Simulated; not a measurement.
# ScBF3 (element-swapped structure): how the settings move a single-point run

Aim: see which settings change the result for ScBF3 (element-swapped structure), by how much, and at what cost.

Computed with an electronic-structure code (reference: DFT PBEsol, plane waves, PAW, scalar-relativistic, no spin polarisation, unless a step's input says otherwise).

1 further run of the same task is left out (for a known fault of the program).

## (1) The starting structure

Symmetry: R-3c, No. 167, trigonal system. The conventional cell has a = 4.982 Å, b = 4.982 Å, c = 16.015 Å, α = 90.00°, β = 90.00°, γ = 120.00°. F (site symmetry 2) has 1 B at 1.44 Å as nearest neighbours. B (site symmetry 32) is surrounded by 3 F at 1.44 Å. Around Sc (site symmetry -3) lie 6 F at 2.22 Å.

Structure file:

```xyz
10
Lattice="4.9824 0.0000 0.0000 -2.4912 4.3149 0.0000 -2.4912 1.4383 5.3385" Properties=species:S:1:pos:R:3 pbc="T T T"
F     1.0482    4.3149    4.0039
F    -1.7697    3.0652    4.0039
F     0.7215    1.2497    4.0039
F    -1.0482    1.4383    1.3346
F     1.7697    2.6880    1.3346
F    -0.7215    4.5035    1.3346
B    -2.4912    4.3149    4.0039
B     2.4912    1.4383    1.3346
Sc    0.0000    0.0000    0.0000
Sc    0.0000    2.8766    2.6692
```

## (2) Reference

input.yaml

```yaml
crystal:
  lattice:
    - [4.982408, 0.0, 0.0]
    - [-2.491204, 4.314893, 0.0]
    - [-2.491204, 1.438298, 5.338491]
  atoms:
    - { symbol: F, position: [0.96038, 0.75, 0.75] }
    - { symbol: F, position: [0.25, 0.46038, 0.75] }
    - { symbol: F, position: [0.53962, 0.03962, 0.75] }
    - { symbol: F, position: [0.03962, 0.25, 0.25] }
    - { symbol: F, position: [0.75, 0.53962, 0.25] }
    - { symbol: F, position: [0.46038, 0.96038, 0.25] }
    - { symbol: B, position: [0.25, 0.75, 0.75] }
    - { symbol: B, position: [0.75, 0.25, 0.25] }
    - { symbol: Sc, position: [0.0, 0.0, 0.0] }
    - { symbol: Sc, position: [0.5, 0.5, 0.5] }
  symmetry: { tolerance: 0.0003 }
kpoints:
  mp_grid: { grid: [4, 4, 4], shift: [0, 0, 0] }
magnetization:
  spin_polarized: false
scf:
  occupations: { method: fermi_dirac, width: 0.0818 }
hamiltonian:
  pseudopotentials: { kind: paw }
  xc: pbesol
basis:
  ecutwfc: 420
output:
  forces: true
  stress: true
  eigenvalues: true
  write_density: true
  write_potential: true
  elf: true
  volumetric_format: npy
```

Command:

```sh
$ dft run input.yaml --threads 1 --pin off --max-ram 2560MiB --backend cpu --events-out ev --progress --plain --runs-dir out
```

What it wrote, cut to the lines that bear on the results:

```text
Warning: RAYON_NUM_THREADS=1 ignored (pool sized by the plan → 1); use --threads N
[...]
Pseudopotentials: kind: paw
Pseudopotential: F, paw, valence charge 7, recommended cutoff 420 eV (normal), F.paw
Pseudopotential: B, paw, valence charge 3, recommended cutoff 420 eV (normal), B.paw
Pseudopotential: Sc, paw, valence charge 11, recommended cutoff 420 eV (normal), Sc.paw
Functional definition: PBEsol
[...]
Crystal: 10 atoms, lattice volume = 114.770 Å³
Basis set: ecut = 420 eV, 2243 PW (Γ), exchange–correlation on 72×72×90 points (8 copies of the dense FFT grid, shifted against one another)
Bands: 45, of which v1, the nominal top of the filled ones, is band 35 counted from 1 (34 counted from 0)
Symmetry: 12 space group operations
Space group: R-3c (ITA 167), of the structure as read, at distance tolerance 1.5e-3 Å
k-points: 13 of 64
[...]
SCF iter   1: F=—  HF=-9326.922143 eV  |F-HF|=—  |Δ(HF+E_count)|=         —  Δρ=1.30e-2  dr2=8.88e-2  ethr=1.77e-3  ⟨swp⟩=6.2  Hψ=2399  notcnv=0
[...]
SCF iter   8: F=-9326.900495 eV  HF=-9326.900495 eV  |F-HF|=1.72e-9  |Δ(HF+E_count)|=   7.94e-9  Δρ=3.25e-6  dr2=1.61e-8  ethr=1.43e-10  ⟨swp⟩=8.4  Hψ=3372  notcnv=0
[...]
SCF converged after 8 iterations
Free energy (F): -9326.900495 eV
[...]
E sigma→0 (E₀):  -9326.736358 eV
Entropy (-TS):   -0.328273 eV (-32.827 meV/atom)
Fermi energy:    10.437160 eV
[...]
--- Forces (eV/Å), atoms counted from 1 ---
  atom   1  F     -0.18032152    -0.00000000    -0.00000000
  atom   2  F      0.09016076    -0.15616301     0.00000000
  atom   3  F      0.09016076     0.15616301    -0.00000000
  atom   4  F      0.18032152     0.00000000    -0.00000000
  atom   5  F     -0.09016076     0.15616301    -0.00000000
  atom   6  F     -0.09016076    -0.15616301     0.00000000
  atom   7  B      0.00000000     0.00000000     0.00000000
  atom   8  B      0.00000000     0.00000000     0.00000000
[...]
--- Stress (GPa, compression-positive) ---
       11.257716       0.000000       0.000000
        0.000000      11.257716      -0.000000
        0.000000      -0.000000      11.248163
  P = ⅓ Tr σ = 11.2545 GPa (112.545 kbar)
--- Band table (eV; the first three rows and the last of 13) ---
[...]
```

Run time: 6.1 s. Hardware: 1 thread of Arm Neoverse V1, shared host; peak memory 0.39 GiB.

## (3) Variant: occupations.method gaussian, occupations.width 0.1

Edit input.yaml of step 2 so:

```diff
@@ -22,3 +22,3 @@
 scf:
-  occupations: { method: fermi_dirac, width: 0.0818 }
+  occupations: { method: gaussian, width: 0.1 }
 hamiltonian:
@@ -32,5 +32 @@
   eigenvalues: true
-  write_density: true
-  write_potential: true
-  elf: true
-  volumetric_format: npy
```

Command:

```sh
$ dft run input.yaml --threads 1 --pin off --max-ram 2560MiB --backend cpu --events-out ev --progress --plain --runs-dir out
```

What it wrote, cut to the lines that bear on the results:

```text
Warning: RAYON_NUM_THREADS=1 ignored (pool sized by the plan → 1); use --threads N
[...]
[... 5 set-up lines as earlier in the session ...]
[...]
Crystal: 10 atoms, lattice volume = 114.770 Å³
Basis set: ecut = 420 eV, 2243 PW (Γ), exchange–correlation on 72×72×90 points (8 copies of the dense FFT grid, shifted against one another)
Bands: 45, of which v1, the nominal top of the filled ones, is band 35 counted from 1 (34 counted from 0)
[... 2 set-up lines as earlier in the session ...]
k-points: 13 of 64
[...]
SCF converged after 8 iterations
Free energy (F): -9326.761537 eV
[...]
E sigma→0 (E₀):  -9326.714134 eV
Entropy (-TS):   -0.094805 eV (-9.480 meV/atom)
Fermi energy:    10.427628 eV
[...]
--- Forces (eV/Å), atoms counted from 1 ---
  atom   1  F     -0.19252820     0.00000000     0.00000000
  atom   2  F      0.09626410    -0.16673431     0.00000001
  atom   3  F      0.09626410     0.16673431    -0.00000001
  atom   4  F      0.19252820     0.00000000     0.00000000
  atom   5  F     -0.09626410     0.16673431    -0.00000001
  atom   6  F     -0.09626410    -0.16673431     0.00000001
  atom   7  B     -0.00000000     0.00000000     0.00000000
  atom   8  B      0.00000000     0.00000000     0.00000000
[...]
--- Stress (GPa, compression-positive) ---
       11.041900      -0.000000       0.000000
       -0.000000      11.041900       0.000000
       -0.000000       0.000000      11.194346
  P = ⅓ Tr σ = 11.0927 GPa (110.927 kbar)
--- Band table (eV; the first three rows and the last of 13) ---
[...]
```

It took 4.7 s on 1 thread of Arm Neoverse V1, shared host; peak memory 0.38 GiB.

Changing the smearing moves the energy by +2.2 meV/atom (σ→0 values).

## (4) Changing settings: dispersion d3bj

Edit input.yaml of step 2 so:

```diff
@@ -26,2 +26,3 @@
   xc: pbesol
+  dispersion: d3bj
 basis:
@@ -32,5 +33 @@
   eigenvalues: true
-  write_density: true
-  write_potential: true
-  elf: true
-  volumetric_format: npy
```

Command:

```sh
$ dft run input.yaml --threads 1 --pin off --max-ram 2560MiB --backend cpu --events-out ev --progress --plain --runs-dir out
```

What it wrote, cut to the lines that bear on the results:

```text
Warning: RAYON_NUM_THREADS=1 ignored (pool sized by the plan → 1); use --threads N
[...]
[... 5 set-up lines as earlier in the session ...]
[...]
Crystal: 10 atoms, lattice volume = 114.770 Å³
Basis set: ecut = 420 eV, 2243 PW (Γ), exchange–correlation on 72×72×90 points (8 copies of the dense FFT grid, shifted against one another)
Bands: 45, of which v1, the nominal top of the filled ones, is band 35 counted from 1 (34 counted from 0)
[... 2 set-up lines as earlier in the session ...]
k-points: 13 of 64
[...]
SCF converged after 8 iterations
Free energy (F): -9328.027588 eV
[...]
E sigma→0 (E₀):  -9327.863452 eV
Entropy (-TS):   -0.328273 eV (-32.827 meV/atom)
Fermi energy:    10.437160 eV
[...]
--- Forces (eV/Å), atoms counted from 1 ---
  atom   1  F     -0.18439796     0.00000000     0.00000000
  atom   2  F      0.09219898    -0.15969331     0.00000000
  atom   3  F      0.09219898     0.15969331    -0.00000000
  atom   4  F      0.18439796     0.00000000     0.00000000
  atom   5  F     -0.09219898     0.15969331    -0.00000000
  atom   6  F     -0.09219898    -0.15969331     0.00000000
  atom   7  B      0.00000000    -0.00000000     0.00000000
  atom   8  B     -0.00000000    -0.00000000     0.00000000
[...]
--- Stress (GPa, compression-positive) ---
       10.085329       0.000000      -0.000000
        0.000000      10.085329      -0.000000
        0.000000      -0.000000       9.866221
  P = ⅓ Tr σ = 10.0123 GPa (100.123 kbar)
--- Band table (eV; the first three rows and the last of 13) ---
[...]
```

Wall time 4.6 s (1 thread of Arm Neoverse V1, shared host); peak memory 0.38 GiB.

The energy moves by -112.7 meV/atom, nearly all of it the dispersion term itself (-112.7 meV/atom); that offset belongs to the model and is no gain or loss of stability; the pressure goes from 11.3 to 10.0 GPa.

## (5) Changed: xc rpbe, accuracy high

Edit input.yaml of step 2 so:

```diff
@@ -25,3 +25,3 @@
   pseudopotentials: { kind: paw }
-  xc: pbesol
+  xc: rpbe
 basis:
@@ -36 +36,2 @@
   volumetric_format: npy
+accuracy: high
```

Command:

```sh
$ dft run input.yaml --threads 1 --pin off --max-ram 2560MiB --backend cpu --events-out ev --progress --plain --runs-dir out
```

What it wrote:

```text
Warning: RAYON_NUM_THREADS=1 ignored (pool sized by the plan → 1); use --threads N
Engine: dft, aarch64-unknown-linux-gnu
[... 4 set-up lines as earlier in the session ...]
Functional definition: RPBE
  parameter kappa = 0.804
  parameter beta = 0.06672455060314922
  exchange = rpbe_x(kappa = kappa, mu = beta*pi^2/3)
  correlation = pbe_c(beta = beta)
Crystal: 10 atoms, lattice volume = 114.770 Å³
Basis set: ecut = 420 eV, 2243 PW (Γ), exchange–correlation on 80×80×96 points (8 copies of the dense FFT grid, shifted against one another)
Bands: 45, of which v1, the nominal top of the filled ones, is band 35 counted from 1 (34 counted from 0)
[... 2 set-up lines as earlier in the session ...]
k-points: 13 of 64
Non-local potential: F, projectors of the file, l = 0: 2, l = 1: 2, l = 2: 1
Non-local potential: B, projectors of the file, l = 0: 2, l = 1: 2, l = 2: 1
Non-local potential: Sc, projectors of the file, l = 0: 3, l = 1: 2, l = 2: 3, l = 3: 1
PAW form: soft (Blöchl's): semilocal exchange-correlation on the pseudo side does not see the compensation charge
PAW frozen core: F, regenerated for the run's functional, and the local potential with it (the file was generated under x = pbe(κ = 0.804, μ = 0.2195149727645171), c = pbe(β = 0.06672455060314922))
PAW frozen core: B, regenerated for the run's functional, and the local potential with it (the file was generated under x = pbe(κ = 0.804, μ = 0.2195149727645171), c = pbe(β = 0.06672455060314922))
PAW frozen core: Sc, regenerated for the run's functional, and the local potential with it (the file was generated under x = pbe(κ = 0.804, μ = 0.2195149727645171), c = pbe(β = 0.06672455060314922))
PAW one-centre angular grid: F, 110 points (default); XC on 64 Gauss nodes
PAW one-centre angular grid: B, 110 points (default); XC on 64 Gauss nodes
PAW one-centre angular grid: Sc, 590 points (default); XC on 64 Gauss nodes
Initial density: superposition of atomic densities (neutral atoms: chi_scale 0, normalization atom), corrected by the library's trained network
Initial wavefunctions: pseudopotential atomic-orbital guess
Functional: x = rpbe, c = pbe(β = 0.06672455060314922)
SCF iter   1: F=—  HF=-9451.684228 eV  |F-HF|=—  |Δ(HF+E_count)|=         —  Δρ=1.17e-2  dr2=1.77e-1  ethr=1.77e-3  ⟨swp⟩=6.2  Hψ=2383  notcnv=0
preconditioner: auto → Kerker (q_TF=auto, 2.512 Å⁻¹)  [metal: Δε(μ)=0.004 eV  Ē_g=10.791 eV  σ=0.082 eV  W_gap=0.01  n_scr=28 (ndim 8)  ℏωp=22.5 eV  f_vac=0.000  D(μ)=14.61/eV (n_scr^D=212)]
SCF iter   2: F=—  HF=-9451.669738 eV  |F-HF|=—  |Δ(HF+E_count)|=   1.45e-2  Δρ=5.57e-3  dr2=4.87e-2  ethr=2.53e-4  ⟨swp⟩=1.7  Hψ=701  notcnv=0
SCF iter   3: F=—  HF=-9451.668523 eV  |F-HF|=—  |Δ(HF+E_count)|=   1.21e-3  Δρ=1.78e-3  dr2=4.47e-3  ethr=6.96e-5  ⟨swp⟩=1.0  Hψ=585  notcnv=0
SCF iter   4: F=—  HF=-9451.668670 eV  |F-HF|=—  |Δ(HF+E_count)|=   1.47e-4  Δρ=6.28e-4  dr2=3.53e-4  ethr=6.39e-6  ⟨swp⟩=3.0  Hψ=909  notcnv=0
SCF iter   5: F=—  HF=-9451.668740 eV  |F-HF|=—  |Δ(HF+E_count)|=   7.02e-5  Δρ=1.59e-4  dr2=3.09e-5  ethr=5.04e-7  ⟨swp⟩=2.0  Hψ=835  notcnv=0
SCF iter   6: F=—  HF=-9451.668749 eV  |F-HF|=—  |Δ(HF+E_count)|=   9.57e-6  Δρ=6.29e-5  dr2=5.72e-6  ethr=4.42e-8  ⟨swp⟩=2.1  Hψ=900  notcnv=0
SCF iter   7: F=—  HF=-9451.668750 eV  |F-HF|=—  |Δ(HF+E_count)|=   9.48e-7  Δρ=1.94e-5  dr2=6.33e-7  ethr=8.17e-9  ⟨swp⟩=2.0  Hψ=616  notcnv=0
iter 8 met the thresholds in force, and the SCF goes on for the forces or the stress (scf.convergence.dr2_threshold)
SCF iter   8: F=-9451.668751 eV  HF=-9451.668751 eV  |F-HF|=2.21e-8  |Δ(HF+E_count)|=   3.42e-7  Δρ=5.18e-6  dr2=1.68e-8  ethr=1.43e-10  ⟨swp⟩=9.5  Hψ=3686  notcnv=0
SCF iter   9: F=—  HF=-9451.668751 eV  |F-HF|=—  |Δ(HF+E_count)|=   2.42e-8  Δρ=1.45e-6  dr2=2.01e-9  ethr=2.40e-11  ⟨swp⟩=2.0  Hψ=877  notcnv=0
SCF iter  10: F=—  HF=-9451.668751 eV  |F-HF|=—  |Δ(HF+E_count)|=   3.03e-9  Δρ=5.38e-7  dr2=2.20e-10  ethr=2.87e-12  ⟨swp⟩=2.0  Hψ=880  notcnv=0
SCF iter  11: F=-9451.668751 eV  HF=-9451.668751 eV  |F-HF|=7.28e-12  |Δ(HF+E_count)|=  1.84e-10  Δρ=1.68e-7  dr2=1.77e-11  ethr=1.00e-12  ⟨swp⟩=6.0  Hψ=2473  notcnv=0
SCF 1 converged in 11 iterations: F = -9451.668751 eV  dr2 = 1.77e-11
SCF converged after 11 iterations
Free energy (F): -9451.668751 eV
Harris-Foulkes:  -9451.668751 eV  (|F-HF|=7.28e-12)
Internal energy: -9451.338522 eV  (E = F + TS)
E sigma→0 (E₀):  -9451.503636 eV
Entropy (-TS):   -0.330229 eV (-33.023 meV/atom)
Fermi energy:    10.797213 eV
--- Per-component energies (eV) ---
  E_band       = -567.730532
  E_kinetic    = 1878.890610
  E_local      = -5297.183344  (includes V_loc(G=0)·N_el)
  E_nonlocal   = 627.207675
  E_hartree    = 1903.168699
  E_xc         = -753.571309
  E_vxc        = -947.792619  (∫ρ·V_xc dr)
  E_paw        = -3294.950255  (= ΣΔE_a)
  E_vpaw       = -635.202823  (= ΣTr[D̂ρ^β])
  E_aug_tail   = 0.012496  (compensation charges beyond the density's cutoff)
  E_ewald      = -4514.650894
  E_core_change = -0.262200  (= ΣΔE_core)
  E_smearing   = -0.330229  (= −TS)
  E_closure    = 0.000000  (closes the sum)
  Σ components = -9451.668751   (vs F -9451.668751, Δ=0.00e0)
--- Forces (eV/Å), atoms counted from 1 ---
  atom   1  F     -0.48071076    -0.00000000    -0.00000000
  atom   2  F      0.24035538    -0.41630773     0.00000001
  atom   3  F      0.24035538     0.41630773    -0.00000001
  atom   4  F      0.48071076     0.00000000     0.00000000
  atom   5  F     -0.24035538     0.41630773    -0.00000001
  atom   6  F     -0.24035538    -0.41630773     0.00000001
  atom   7  B     -0.00000000     0.00000000     0.00000000
  atom   8  B      0.00000000    -0.00000000     0.00000000
  atom   9  Sc     0.00000000    -0.00000000     0.00000000
  atom  10  Sc     0.00000000     0.00000000    -0.00000000
  max |Σ_I F_I| component: 1.39e-16 eV/Å
--- Stress (GPa, compression-positive) ---
       20.489707      -0.000000       0.000000
        0.000000      20.489707      -0.000000
       -0.000000      -0.000000      18.212374
  P = ⅓ Tr σ = 19.7306 GPa (197.306 kbar)
--- Band table (eV; the first three rows and the last of 13) ---
  k-point 0: bands = ["-40.5521", "-40.5415", "-20.1720", "-19.8183", "-19.8183", "-19.3834", "-19.2720", "-19.1890", "-19.1890", "-18.7014", "-18.7014", "-18.2339", "-17.9019", "-17.9019", "-2.9696", "-2.7920", "-1.9337", "-1.9337", "-1.7088", "-1.7088", "-1.2289", "0.1739", "0.1739", "0.3852", "0.6852", "0.6852", "0.7117", "0.8719", "0.8719", "1.2691", "1.4393", "1.4393", "8.5032", "10.6928", "10.9542", "10.9542", "10.9888", "11.3050", "11.3050", "11.3623", "12.1660", "12.4055", "12.4055", "13.1532", "13.1532"]
  k-point 1: bands = ["-40.5505", "-40.5430", "-20.1166", "-19.7619", "-19.7619", "-19.6832", "-19.3612", "-19.3612", "-18.9359", "-18.5046", "-18.5046", "-18.3262", "-17.9836", "-17.9836", "-2.9557", "-2.8299", "-1.8967", "-1.8967", "-1.7384", "-1.7384", "-1.0083", "0.1509", "0.2363", "0.2363", "0.5773", "0.5773", "0.7775", "0.9772", "0.9772", "1.1383", "1.3545", "1.3545", "9.0281", "10.7231", "10.9263", "11.0177", "11.0177", "11.2653", "11.2653", "11.5538", "11.5580", "12.4800", "12.4800", "12.8452", "13.0060"]
  k-point 2: bands = ["-40.5468", "-40.5468", "-19.9511", "-19.9511", "-19.5996", "-19.5996", "-19.5996", "-19.5996", "-18.5801", "-18.5801", "-18.2063", "-18.2063", "-18.2063", "-18.2063", "-2.9044", "-2.9044", "-1.8135", "-1.8135", "-1.8135", "-1.8135", "-0.4446", "-0.4446", "0.3952", "0.3952", "0.3952", "0.3952", "0.9375", "0.9375", "1.1655", "1.1655", "1.1655", "1.1655", "10.1807", "10.1807", "10.9717", "10.9717", "11.1536", "11.1536", "11.1536", "11.1536", "11.9940", "11.9940", "12.7073", "12.7073", "12.7073"]
  k-point 12: bands = ["-40.5466", "-40.5466", "-20.0287", "-20.0287", "-19.7173", "-19.7173", "-19.2077", "-19.2077", "-18.8949", "-18.8949", "-18.3081", "-18.3081", "-17.9888", "-17.9888", "-2.9246", "-2.9246", "-1.7425", "-1.7425", "-1.5274", "-1.5274", "-0.4185", "-0.4185", "0.0525", "0.0525", "0.4227", "0.4227", "0.7419", "0.7419", "1.0583", "1.0583", "1.3847", "1.3847", "10.4590", "10.4590", "10.7874", "10.7874", "10.9187", "10.9187", "11.4523", "11.4523", "12.0059", "12.0059", "12.8181", "12.8181", "13.1385"]
```

It took 7.6 s on 1 thread of Arm Neoverse V1, shared host; peak memory 0.4 GiB.

Total energies don't compare across a change of functional; the pressure goes from 11.3 to 19.7 GPa and the largest force goes from 0.18 to 0.48 eV/Å. The accuracy level changed too.

## (6) Side by side

| run | ending | energy change | pressure (GPa) | gap (eV) | force (eV/Å) | cycles | time |
| --- | --- | --- | --- | --- | --- | --- | --- |
| reference | converged | 0 | 11.3 | 0.00 | 0.18 | 8 | 6.1 s |
| 1: occupations.method gaussian, occupations.width 0.1 | converged | +2.2 meV/atom (σ→0) | 11.1 | 0.00 | 0.19 | 8 | 4.7 s |
| 2: dispersion d3bj | converged | -112.7 meV/atom (offset of the dispersion model) | 10.0 | 0.00 | 0.18 | 8 | 4.6 s |
| 3: xc rpbe, accuracy high | converged | not comparable | 19.7 | 0.00 | 0.48 | 11 | 7.6 s |

Times don't compare one to one where runs were asked for different outputs or read a saved state (see the inputs); cycles may leave out searches for a lower state.

Residual by cycle in the longest SCF loop of each run; runs are numbered as in the table. The quantity is the density residual dr2, in eV.

| cycle | reference | run 1 | run 2 | run 3 |
| --- | --- | --- | --- | --- |
| 1 | 0.0888 | 0.111 | 0.0888 | 0.177 |
| 2 | 0.0165 | 0.0341 | 0.0165 | 0.0487 |
| 3 | 0.0039 | 0.00563 | 0.0039 | 0.00447 |
| 4 | 1.9e-4 | 4.1e-4 | 1.9e-4 | 3.5e-4 |
| 5 | 2.1e-5 | 3.9e-5 | 2.1e-5 | 3.1e-5 |
| 6 | 1.2e-6 | 4.6e-6 | 1.2e-6 | 5.7e-6 |
| 7 | 1.8e-7 | 5.2e-7 | 1.8e-7 | 6.3e-7 |
| 8 | 1.6e-8 | 4.7e-8 | 1.6e-8 | 1.7e-8 |
| 9 | - | - | - | 2.0e-9 |
| 10 | - | - | - | 2.2e-10 |
| 11 | - | - | - | 1.8e-11 |

«occupations.method gaussian, occupations.width 0.1» moves the energy by +2.2 meV/atom. The pressure spans 10.0 to 19.7 GPa over the reference and the converged variants.

The reference is no final answer either: its mesh is coarse for a cell with so small a gap or none; the structure is made up and not relaxed.
